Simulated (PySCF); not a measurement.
**[SiCl3]+ (SMILES Cl[Si+](Cl)Cl) at CISD/STO-3G**

What is the energy change on altering one bond length of [SiCl3]+ at CISD/STO-3G? Input form: a Python script.

The calculation is run with PySCF 2.14.0.

8 further runs of the same task are left out: 1 that didn't finish, 7 set aside as unsound or not needed.

## (1) The system as given

[SiCl3]+ has 4 atoms, charge +1, and is taken as a singlet. As SMILES, `Cl[Si+](Cl)Cl`. The shape is that of a PBE0-D4/def2-TZVP optimisation.

Bond lengths: Cl1–Si2 1.947 Å, Si2–Cl3 1.947 Å, Si2–Cl4 1.947 Å. Angles: Cl1–Si2–Cl3 120.0°, Cl1–Si2–Cl4 120.0°, Cl3–Si2–Cl4 120.0°.

## (2) The energy at CISD/STO-3G

run.py reads:

```python
from pyscf import gto, ci

molecule = gto.Mole()
molecule.atom = '''
Cl    -2.940414    -1.175977     1.872530
Si     0.000000    -0.000189    -0.000189
Cl     3.348595    -1.265361     0.849432
Cl    -0.408181     2.441526    -2.721773
'''
molecule.verbose = 4
molecule.unit = 'bohr'
molecule.basis = 'sto-3g'
molecule.max_memory = 1860
molecule.charge = 1
molecule.build()

hf = molecule.RHF()
hf.conv_tol = 1e-10
hf.kernel()
if not hf.converged:
    hf = hf.newton().run(hf.mo_coeff, hf.mo_occ)

cisd = ci.CISD(hf, frozen=20)
cisd.kernel()
e_tot = cisd.e_tot
print('Final energy', e_tot)
```

On the command line:

```bash
$ OMP_NUM_THREADS=1 python run.py
```

What it wrote:

```text
PySCF version 2.14.0

[INPUT] num. atoms = 4
[INPUT] num. electrons = 64
[INPUT] charge = 1
[INPUT] spin (= nelec alpha-beta = 2S) = 0
[INPUT] symmetry False subgroup None
[INPUT] Mole.unit = bohr
[INPUT] Symbol           X                Y                Z      unit          X                Y                Z       unit  Magmom
[INPUT]  1 Cl    -1.556000079470  -0.622300228966   0.990900202764 AA   -2.940414000000  -1.175977000000   1.872530000000 Bohr   0.0
[INPUT]  2 Si     0.000000000000  -0.000100014493  -0.000100014493 AA    0.000000000000  -0.000189000000  -0.000189000000 Bohr   0.0
[INPUT]  3 Cl     1.772000162601  -0.669600204787   0.449500056626 AA    3.348595000000  -1.265361000000   0.849432000000 Bohr   0.0
[INPUT]  4 Cl    -0.216000083131   1.291999919069  -1.440300244897 AA   -0.408181000000   2.441526000000  -2.721773000000 Bohr   0.0

nuclear repulsion = 330.127116713057
number of shells = 20
number of NR pGTOs = 108
number of NR cGTOs = 36
basis = sto-3g
ecp = {}

******** <class 'pyscf.scf.hf.RHF'> ********
method = RHF
initial guess = minao
damping factor = 0
level_shift factor = 0
DIIS = <class 'pyscf.scf.diis.CDIIS'>
diis_start_cycle = 1
diis_space = 8
diis_damp = 0
SCF conv_tol = 1e-10
SCF conv_tol_grad = None
SCF max_cycles = 50
direct_scf = True
direct_scf_tol = 1e-13
Set gradient conv threshold to 1e-05
Initial guess from minao.
init E= -1649.12131867174
  HOMO = -0.520074774807047  LUMO = -0.00531913279851032  gap/eV = 14.00721
cycle= 1 E= -1649.04240227807  delta_E= 0.0789  |g|= 0.529  |ddm|= 2.71
  HOMO = -0.676049276572912  LUMO = -0.26960961707704  gap/eV = 11.05979
cycle= 2 E= -1649.17132172252  delta_E= -0.129  |g|= 0.178  |ddm|= 1.55
  HOMO = -0.688935485753691  LUMO = -0.167492842825685  gap/eV = 14.18918
cycle= 3 E= -1649.18445096861  delta_E= -0.0131  |g|= 0.0154  |ddm|= 0.348
  HOMO = -0.689673614443472  LUMO = -0.161963117526513  gap/eV = 14.35973
cycle= 4 E= -1649.18467543887  delta_E= -0.000224  |g|= 0.0027  |ddm|= 0.0614
  HOMO = -0.68958258768696  LUMO = -0.162949136827006  gap/eV = 14.33043
cycle= 5 E= -1649.18468431637  delta_E= -8.88e-06  |g|= 0.000766  |ddm|= 0.0108
  HOMO = -0.689554625026029  LUMO = -0.162830874781977  gap/eV = 14.33288
cycle= 6 E= -1649.18468496313  delta_E= -6.47e-07  |g|= 9.29e-05  |ddm|= 0.00325
  HOMO = -0.689541483696634  LUMO = -0.162852819143507  gap/eV = 14.33193
cycle= 7 E= -1649.18468497346  delta_E= -1.03e-08  |g|= 7.33e-06  |ddm|= 0.000421
  HOMO = -0.689539995871992  LUMO = -0.162851620262877  gap/eV = 14.33192
cycle= 8 E= -1649.18468497349  delta_E= -3.41e-11  |g|= 4.58e-07  |ddm|= 2.23e-05
  HOMO = -0.689539973838984  LUMO = -0.162851734900252  gap/eV = 14.33192
Extra cycle  E= -1649.18468497349  delta_E= 1.36e-12  |g|= 1.43e-07  |ddm|= 1.33e-06
converged SCF energy = -1649.18468497349

******** <class 'pyscf.ci.cisd.RCISD'> ********
CISD nocc = 12, nmo = 16
frozen orbitals 20
max_cycle = 50
direct = 0
conv_tol = 1e-09
max_cycle = 50
max_space = 12
lindep = 0
nroots = 1
Init t2, MP2 energy = -0.0621886605280279
RCISD converged
E(RCISD) = -1649.256903031609  E_corr = -0.07221805812086468
Final energy -1649.2569030316088
```

It took 0.91 s on 1 thread of Arm Neoverse V1, shared host; peak memory 0.12 GiB.

## (3) The distorted shape, same level

input.py reads:

```python
from pyscf import gto, scf, ci

mol = gto.Mole()
mol.atom = '''
Cl    -2.736329    -2.396802     3.233287
Si     0.204085    -1.221014     1.360569
Cl     3.552679    -2.486186     2.210190
Cl    -0.408181     2.441526    -2.721773
'''
mol.basis = 'sto-3g'
mol.max_memory = 1860
mol.unit = 'bohr'
mol.charge = 1
mol.verbose = 3
mol.build()

hf = scf.RHF(mol)
hf.conv_tol = 1e-10
hf.kernel()
if not hf.converged:
    hf = hf.newton().run(hf.mo_coeff, hf.mo_occ)

cisd = ci.CISD(hf, frozen=20)
cisd.kernel()
etot = cisd.e_tot
print('Final energy', etot)
```

On the command line:

```bash
$ OMP_NUM_THREADS=1 python input.py
```

What it wrote:

```text
converged SCF energy = -1649.04883845019
E(RCISD) = -1649.163234491975  E_corr = -0.1143960417882006
Final energy -1649.163234491975
```

Run time: 0.78 s. Hardware: 1 thread of Arm Neoverse V1, shared host; peak memory 0.1 GiB.

## (4) Summary of results

Level: CISD/STO-3G, 20 core orbitals frozen.

| quantity | value |
| --- | --- |
| first shape: total energy | -1649.25690 Eh |
| first shape: HOMO energy (Hartree–Fock orbitals) | -18.76 eV |
| first shape: LUMO energy (Hartree–Fock orbitals) | -4.43 eV |
| first shape: HOMO–LUMO gap (Hartree–Fock orbitals) | 14.33 eV |
| first shape: correlation energy (20 core orbitals frozen) | -72.2 mEh |
| distorted shape: total energy | -1649.16323 Eh |
| distorted shape: HOMO energy (Hartree–Fock orbitals) | -15.81 eV |
| distorted shape: LUMO energy (Hartree–Fock orbitals) | -7.28 eV |
| distorted shape: HOMO–LUMO gap (Hartree–Fock orbitals) | 8.52 eV |
| distorted shape: correlation energy (20 core orbitals frozen) | -114.4 mEh |
| energy change with the Si2–Cl4 bond stretched from 1.947 to 2.920 Å | 2.549 eV |

In words: With the Si2–Cl4 bond stretched from 1.947 to 2.920 Å the energy rises by 2.55 eV (246 kJ/mol). The first shape isn't relaxed at this level, so the change isn't measured from a minimum. The minimal basis adds a large error of its own.
